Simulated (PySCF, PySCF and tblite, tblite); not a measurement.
# C12H10O2S: conformers and averaged spectra

Aim: find the conformers of C12H10O2S (`O=S(=O)(c1ccccc1)c1ccccc1`), weigh them, and average their properties.

Programs: PySCF 2.14.0 with density-fitted response routines of our own, and tblite 0.8.0. All values are computed, except where a source is named. Atoms count from 0 throughout.

### Step 1. The molecule as given

25 atoms, charge 0, multiplicity 1; geometry from: MMFF94s geometry.

Bonds of the start (Å): C10–C11 1.39, C10–H20 1.08, C11–C12 1.40, C11–H21 1.08, C12–C13 1.38, C12–H22 1.10, C13–C14 1.40, C13–H23 1.08, C14–H24 1.08, C3–C4 1.39, C3–C8 1.39, C4–C5 1.40, C4–H15 1.08, C5–C6 1.40, C5–H16 1.08, C6–C7 1.40, C6–H17 1.09, C7–C8 1.39, C7–H18 1.09, C8–H19 1.09, C9–C10 1.40, C9–C14 1.41, O0–S1 1.45, S1–C3 1.77 and more.

### Step 2. GFN2-xTB relaxation, conformer 1

What the job is given:

```
{"job": {"xc": "GFN2-xTB", "basis": "xTB", "kind": "relax"}, "charge": 0, "multiplicity": 1}
O      0.309300     0.488700     2.668200
S      0.163500    -0.498900     1.610000
O      0.186400    -1.922500     1.947400
C     -1.350900    -0.178300     0.742600
C     -1.794500    -1.108900    -0.195400
C     -2.989300    -0.865400    -0.889200
C     -3.725500     0.288600    -0.615200
C     -3.278300     1.199800     0.355700
C     -2.089600     0.957800     1.041500
C      1.474100    -0.200300     0.460900
C      2.194000    -1.271100    -0.084800
C      3.218900    -1.017200    -0.991500
C      3.523500     0.301500    -1.342200
C      2.819300     1.364700    -0.802500
C      1.784700     1.128600     0.112900
H     -1.229100    -2.010400    -0.399000
H     -3.338600    -1.571300    -1.626600
H     -4.658100     0.464200    -1.143500
H     -3.873100     2.087000     0.574300
H     -1.757500     1.671100     1.802200
H      1.968400    -2.289000     0.203300
H      3.788200    -1.836200    -1.417900
H      4.338000     0.502900    -2.046500
H      3.059300     2.380100    -1.076100
H      1.245800     1.958700     0.552000
```

The run is started by

```
$ OMP_NUM_THREADS=1 python ens_run.py task.json out
```

This one command runs the whole study; its stages follow in the order run.

Standard output:

```text
step      E/eV     max force
  0   -1145.96309    1.526
  1   -1146.04722    0.629
  2   -1146.07102    0.322
  3   -1146.08979    0.301
  4   -1146.09307    0.184
  5   -1146.09605    0.140
  6   -1146.09845    0.114
  7   -1146.09945    0.093
  8   -1146.10045    0.048
  9   -1146.10079    0.035
 10   -1146.10079    0.035
 11   -1146.10090    0.026
 12   -1146.10121    0.037
 13   -1146.10145    0.044
 14   -1146.10172    0.048
 15   -1146.10197    0.048
 16   -1146.10224    0.047
 17   -1146.10251    0.036
 18   -1146.10279    0.040
 19   -1146.10304    0.034
 20   -1146.10325    0.033
 21   -1146.10340    0.027
 22   -1146.10350    0.021
 23   -1146.10358    0.019
 24   -1146.10365    0.027
 25   -1146.10373    0.030
 26   -1146.10381    0.019
 27   -1146.10388    0.020
 28   -1146.10394    0.019
 29   -1146.10401    0.022
 30   -1146.10409    0.022
 31   -1146.10417    0.023
 32   -1146.10425    0.021
 33   -1146.10433    0.021
 34   -1146.10442    0.025
 35   -1146.10456    0.027
 36   -1146.10476    0.041
 37   -1146.10502    0.054
 38   -1146.10531    0.055
 39   -1146.10565    0.042
 40   -1146.10605    0.050
 41   -1146.10654    0.061
 42   -1146.10704    0.060
 43   -1146.10749    0.055
 44   -1146.10793    0.053
 45   -1146.10841    0.051
 46   -1146.10891    0.057
 47   -1146.10937    0.043
 48   -1146.10972    0.037
 49   -1146.10994    0.028
 50   -1146.11006    0.023
 51   -1146.11012    0.014
 52   -1146.11014    0.011
 53   -1146.11016    0.010
 54   -1146.11018    0.013
 55   -1146.11021    0.016
 56   -1146.11024    0.014
 57   -1146.11027    0.015
 58   -1146.11030    0.010
 59   -1146.11032    0.009
 60   -1146.11034    0.009
 61   -1146.11035    0.010
 62   -1146.11038    0.014
 63   -1146.11042    0.013
 64   -1146.11045    0.012
 65   -1146.11046    0.008
 66   -1146.11047    0.006
 67   -1146.11048    0.005
 68   -1146.11048    0.007
 69   -1146.11049    0.005
 70   -1146.11049    0.004
```

The energy fell by 0.147 eV, and the atoms moved 0.15 Å (root mean square).

### Step 3. GFN2-xTB relaxation, conformer 2

What the job is given:

```
{"job": {"xc": "GFN2-xTB", "basis": "xTB", "kind": "relax"}, "charge": 0, "multiplicity": 1}
O     -0.210700    -0.731400    -2.637000
S     -0.085600    -1.159800    -1.267300
O     -0.000600    -2.584300    -0.940700
C      1.381600    -0.388400    -0.609400
C      1.836100     0.803300    -1.146100
C      2.985900     1.399100    -0.645900
C      3.687000     0.795000     0.399900
C      3.242000    -0.410700     0.945200
C      2.088100    -1.020600     0.438000
C     -1.448100    -0.484900    -0.336300
C     -1.861400    -1.107300     0.839200
C     -2.938300    -0.578700     1.554000
C     -3.599100     0.561700     1.089000
C     -3.181200     1.166900    -0.112600
C     -2.113500     0.653200    -0.825900
H      1.305400     1.278300    -1.965900
H      3.354800     2.337300    -1.062000
H      4.586700     1.250800     0.796500
H      3.788200    -0.886600     1.754300
H      1.750800    -1.962900     0.857900
H     -1.361200    -1.992000     1.212800
H     -3.266400    -1.048300     2.474100
H     -4.429400     0.976400     1.646700
H     -3.717300     2.038200    -0.480100
H     -1.804700     1.119900    -1.756700
```

Standard output:

```text
step      E/eV     max force
  0   -1145.97203    1.425
  1   -1146.04229    0.910
  2   -1146.06932    0.393
  3   -1146.08759    0.262
  4   -1146.09130    0.160
  5   -1146.09432    0.105
  6   -1146.09659    0.093
  7   -1146.09794    0.090
  8   -1146.09894    0.043
  9   -1146.09936    0.041
 10   -1146.09959    0.034
 11   -1146.09959    0.034
 12   -1146.09970    0.029
 13   -1146.10004    0.031
 14   -1146.10019    0.041
 15   -1146.10048    0.038
 16   -1146.10067    0.040
 17   -1146.10086    0.030
 18   -1146.10106    0.032
 19   -1146.10126    0.045
 20   -1146.10147    0.042
 21   -1146.10168    0.035
 22   -1146.10186    0.027
 23   -1146.10198    0.024
 24   -1146.10208    0.027
 25   -1146.10219    0.027
 26   -1146.10233    0.028
 27   -1146.10248    0.027
 28   -1146.10259    0.018
 29   -1146.10268    0.024
 30   -1146.10277    0.025
 31   -1146.10286    0.024
 32   -1146.10297    0.023
 33   -1146.10306    0.019
 34   -1146.10315    0.027
 35   -1146.10329    0.032
 36   -1146.10354    0.038
 37   -1146.10396    0.049
 38   -1146.10456    0.066
 39   -1146.10523    0.070
 40   -1146.10588    0.066
 41   -1146.10648    0.059
 42   -1146.10702    0.049
 43   -1146.10752    0.054
 44   -1146.10797    0.051
 45   -1146.10838    0.046
 46   -1146.10884    0.043
 47   -1146.10936    0.041
 48   -1146.10988    0.038
 49   -1146.11029    0.038
 50   -1146.11054    0.026
 51   -1146.11067    0.017
 52   -1146.11071    0.012
 53   -1146.11073    0.009
 54   -1146.11075    0.009
 55   -1146.11077    0.014
 56   -1146.11079    0.014
 57   -1146.11082    0.011
 58   -1146.11084    0.007
 59   -1146.11085    0.006
 60   -1146.11086    0.006
 61   -1146.11087    0.006
 62   -1146.11087    0.005
 63   -1146.11088    0.006
 64   -1146.11089    0.008
 65   -1146.11090    0.007
 66   -1146.11091    0.005
 67   -1146.11091    0.003
```

Gain 0.139 eV; displacement 0.17 Å root mean square.

### Step 4. Shieldings, conformer 1: CAM-B3LYP/6-31G*

What the job is given:

```
{"job": {"xc": "CAM-B3LYP", "basis": "6-31G*", "kind": "nmr", "pop": true}, "charge": 0, "multiplicity": 1}
O      0.283553     0.430404     2.794578
S      0.179965    -0.537441     1.734560
O      0.219386    -1.935237     2.074686
C     -1.320808    -0.205504     0.801112
C     -1.710334    -1.106696    -0.170702
C     -2.843730    -0.841774    -0.920830
C     -3.567152     0.319073    -0.692338
C     -3.165913     1.216015     0.285059
C     -2.032440     0.953656     1.037273
C      1.460406    -0.209275     0.515436
C      2.137492    -1.261947    -0.066950
C      3.093628    -0.997758    -1.034076
C      3.353971     0.311571    -1.406440
C      2.668181     1.360737    -0.813220
C      1.712541     1.099990     0.154283
H     -1.133237    -2.006571    -0.315315
H     -3.164393    -1.538782    -1.680302
H     -4.451617     0.523183    -1.277437
H     -3.735668     2.115777     0.462204
H     -1.694731     1.621023     1.814723
H      1.914104    -2.266234     0.257725
H      3.635378    -1.810256    -1.494226
H      4.099190     0.517164    -2.160473
H      2.879806     2.378806    -1.103221
H      1.171485     1.894221     0.644258
```

Standard output:

```text
coarse grid: 23032 points
cycle   1  E = -1011.3713921483  dE =  4.170e+00  |g| = 1.187e+00  |ddm| = 5.506e+00
cycle   2  E = -1010.9844232326  dE =  3.870e-01  |g| = 1.905e+00  |ddm| = 3.131e+00
cycle   3  E = -1011.6547502600  dE = -6.703e-01  |g| = 1.469e-01  |ddm| = 2.041e+00
cycle   4  E = -1011.6589562278  dE = -4.206e-03  |g| = 8.329e-02  |ddm| = 2.632e-01
cycle   5  E = -1011.6607057614  dE = -1.750e-03  |g| = 1.748e-02  |ddm| = 9.775e-02
cycle   6  E = -1011.6607858933  dE = -8.013e-05  |g| = 3.882e-03  |ddm| = 2.171e-02
cycle   7  E = -1011.6607901178  dE = -4.224e-06  |g| = 9.804e-04  |ddm| = 5.720e-03
final grid: 222384 points
cycle   8  E = -1011.5244649512  dE = -2.580e-05  |g| = 4.712e-03  |ddm| = 3.277e-02
cycle   9  E = -1011.5244667276  dE = -1.776e-06  |g| = 4.245e-03  |ddm| = 1.002e-02
cycle  10  E = -1011.5244713438  dE = -4.616e-06  |g| = 5.209e-04  |ddm| = 4.879e-03
cycle  11  E = -1011.5244713876  dE = -4.381e-08  |g| = 2.168e-04  |ddm| = 6.496e-04
cycle  12  E = -1011.5244713961  dE = -8.551e-09  |g| = 7.591e-05  |ddm| = 2.794e-04
cycle  13  E = -1011.5244713974  dE = -1.241e-09  |g| = 2.539e-05  |ddm| = 1.115e-04
cycle  14  E = -1011.5244713976  dE = -1.728e-10  |g| = 6.482e-06  |ddm| = 3.369e-05
converged SCF energy = -1011.5244713976

GIAO shielding tensors (ppm)
atom      isotropic    diamagn.    paramagn.     s11        s22        s33       span
  0 O      186.569     398.417    -211.848    153.826    166.252    239.630     85.804
  1 S      269.794    1054.132    -784.337    108.490    258.000    442.893    334.403
  2 O      186.587     398.384    -211.797    153.759    166.167    239.837     86.078
  3 C       52.980     273.117    -220.137    -15.995     32.703    142.232    158.226
  4 C       71.393     264.849    -193.456    -20.496     45.917    188.760    209.256
  5 C       71.730     258.905    -187.176    -26.049     54.530    186.709    212.758
  6 C       67.665     256.241    -188.576    -32.614     48.582    187.028    219.642
  7 C       72.023     257.537    -185.514    -24.836     54.145    186.762    211.598
  8 C       72.919     262.932    -190.013    -19.435     47.849    190.344    209.780
  9 C       53.000     273.109    -220.109    -15.997     32.739    142.257    158.254
 10 C       72.919     262.905    -189.986    -19.449     47.841    190.364    209.812
 11 C       72.038     257.502    -185.464    -24.796     54.124    186.786    211.583
 12 C       67.685     256.238    -188.553    -32.584     48.596    187.043    219.627
 13 C       71.734     258.936    -187.202    -26.057     54.536    186.721    212.778
 14 C       71.413     264.868    -193.456    -20.478     45.941    188.775    209.253
 15 H       24.872      37.295     -12.423     20.499     23.131     30.986     10.486
 16 H       25.050      30.365      -5.314     21.097     25.455     28.598      7.501
 17 H       24.935      26.642      -1.707     21.378     25.671     27.757      6.379
 18 H       24.885      28.238      -3.353     21.096     25.506     28.054      6.958
 19 H       24.370      34.277      -9.906     20.347     22.720     30.044      9.696
 20 H       24.367      34.235      -9.867     20.341     22.719     30.041      9.701
 21 H       24.887      28.201      -3.314     21.096     25.510     28.055      6.960
 22 H       24.936      26.642      -1.705     21.379     25.672     27.759      6.380
 23 H       25.051      30.396      -5.345     21.099     25.454     28.600      7.501
 24 H       24.871      37.326     -12.454     20.501     23.135     30.978     10.478
```

Wall time 2.9 min (1 thread of Arm Neoverse V1, shared host); peak memory 1.4 GiB.

This run: HOMO -8.59 eV, LUMO 0.03 eV; dipole 5.68 D.

Orbitals, density, ELF and potential are computed afterwards from the orbital file.

Frontier orbitals at CAM-B3LYP/6-31G*, with the share of their density that lies nearest to each atom:

```tsv
orbital	energy (eV)	lies on
HOMO	-8.59	4 C atoms about 14 % each; 4 C atoms about 6 % each
LUMO	0.03	4 C atoms about 11 % each; C8, C10 about 7 % each; S1 6 %
```

ELF in a plane through or near 4 of the atoms.

Ten even steps from ' ' (0.00) to '@' (0.99):
```
                                                        
                                                        
                                                        
                      ::--                              
                    ::@@@@==    --%%##                  
                ..--++@@@@++    ++@@@@::                
              ::--++**%%%%..    ++@@@@==......          
              ..--****++::      --**--**==--::          
                  **%%##==....--**##::####++--          
                  ====--**----**--%%%%++====--          
          --====++%%%%--**----**::==++                  
          --++####::##**--....==##%%++                  
          ::--==**==**--      ::++****::..              
          ......==@@@@++    ..%%%%**++--::              
          ..    ::@@@@++    ==@@@@++--..                
                  ##%%--    ==@@@@::                    
                              --::                      
                                                        
                                                        
                                                        
```
The map spans 13.8 Å across and 9.7 Å up, centred on the molecule. Atoms in the plane (x, y in Å): C3 (1.4, -0.1), C8 (2.2, 1.0), C9 (-1.4, 0.1), C10 (-2.2, -1.0).

log10 of the density (e/Å³) in the same plane.

Values, 10 rows by 14 columns:
```
-4.0 -4.0 -4.0 -4.0 -4.0 -4.0 -4.0 -4.0 -4.0 -4.0 -4.0 -4.0 -4.0 -4.0
-4.0 -4.0 -4.0 -4.0 -4.0 -3.2 -3.0 -3.7 -3.6 -3.3 -3.9 -4.0 -4.0 -4.0
-4.0 -4.0 -4.0 -3.2 -2.3 -1.6 -1.2 -2.3 -1.9 -1.4 -2.2 -2.6 -3.6 -4.0
-4.0 -4.0 -3.6 -2.2 -1.3 -0.4 -0.5 -1.7 -0.8  0.1 -1.0 -1.6 -2.9 -4.0
-4.0 -4.0 -2.8 -1.9 -1.2  0.1 -0.3 -0.9 -0.1  0.6 -0.4 -1.4 -2.9 -4.0
-4.0 -4.0 -2.3 -1.2 -0.4  0.3 -0.1 -0.5  1.1 -0.3 -1.4 -1.9 -3.2 -4.0
-4.0 -4.0 -2.2 -1.1 -0.1  0.2 -1.2 -1.3 -0.2 -0.5 -1.6 -2.5 -3.9 -4.0
-4.0 -4.0 -2.6 -1.9 -1.2 -0.6 -1.9 -1.3 -0.6 -1.3 -2.1 -3.2 -4.0 -4.0
-4.0 -4.0 -3.9 -3.3 -2.8 -2.5 -3.2 -2.6 -2.2 -2.8 -3.5 -4.0 -4.0 -4.0
-4.0 -4.0 -4.0 -4.0 -4.0 -4.0 -4.0 -4.0 -4.0 -4.0 -4.0 -4.0 -4.0 -4.0
```
The map spans 13.8 Å across and 9.7 Å up, centred on the molecule. Atoms in the plane (x, y in Å): C3 (1.4, -0.1), C8 (2.2, 1.0), C9 (-1.4, 0.1), C10 (-2.2, -1.0).

On the surface of density 0.002 e/bohr³ the electrostatic potential runs from -1.85 V near O0 to 1.09 V near H17.

[end of part 1 of 2]
